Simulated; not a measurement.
# C₃H₄BBr: geometry optimisation

Computed with an electronic-structure code. Level: RKS PBE0-D4/def2-SVP.

### Step 1. The starting structure

SMILES `BrB1C=CC1`, 9 atoms, charge 0, spin multiplicity 1.

Atoms are counted from 1 here; the program's logs count them from 0.

Bond lengths: Br1–B2 1.923 Å, B2–C3 1.527 Å, B2–C5 1.602 Å, C3–C4 1.373 Å, C3–H6 1.097 Å, C4–C5 1.523 Å, C4–H7 1.110 Å, C5–H8 1.107 Å, C5–H9 1.108 Å. Angles: Br1–B2–C3 131.9°, Br1–B2–C5 131.2°, C3–B2–C5 93.2°, B2–C3–C4 82.3°, B2–C3–H6 143.4°, C4–C3–H6 130.2°, C3–C4–C5 103.4°, C3–C4–H7 129.3°, C5–C4–H7 126.8°, B2–C5–C4 75.4°, B2–C5–H8 115.9°, B2–C5–H9 120.7°, C4–C5–H8 112.9°, C4–C5–H9 117.8°, H8–C5–H9 110.3°.

As a file:

```
Br    0.63166   -2.47492    1.22297
B     0.20363   -0.95881    0.11990
C     1.08359    0.01140   -0.66494
C     0.15751    0.92157   -0.21815
C    -1.03690    0.05457    0.15582
H     2.09993    0.16486   -1.04951
H     0.27743    2.00800   -0.02323
H    -1.76962   -0.04924   -0.66781
H    -1.55872    0.27636    1.10796
```

### Step 2. Relaxation

input.yaml reads:

```yaml
crystal:
  periodic: [false, false, false]
  atoms:
    - { symbol: Br, position_ang: [0.631657, -2.474918, 1.222968] }
    - { symbol: B, position_ang: [0.203632, -0.958809, 0.1199] }
    - { symbol: C, position_ang: [1.083587, 0.011401, -0.664944] }
    - { symbol: C, position_ang: [0.157515, 0.921568, -0.218154] }
    - { symbol: C, position_ang: [-1.036903, 0.054569, 0.155823] }
    - { symbol: H, position_ang: [2.099931, 0.164862, -1.049515] }
    - { symbol: H, position_ang: [0.277426, 2.008002, -0.023226] }
    - { symbol: H, position_ang: [-1.769624, -0.049237, -0.66781] }
    - { symbol: H, position_ang: [-1.55872, 0.276363, 1.107959] }
basis:
  gaussian: { orbitals: def2-SVP }
hamiltonian:
  xc: pbe0
  dispersion: d4
output:
  forces: true
relax:
  f_tol: 0.003
  max_steps: 120
```

Started as:

```
> dft run input.yaml --threads 1 --pin off --max-ram 2560MiB --backend cpu --events-out ev --progress --plain --runs-dir out
```

What time and memory should one allow on 1 thread of Intel Xeon at 2.50GHz (Skylake/Cascade Lake), shared host?

About 2.5 min, with a peak of 0.26 GiB.
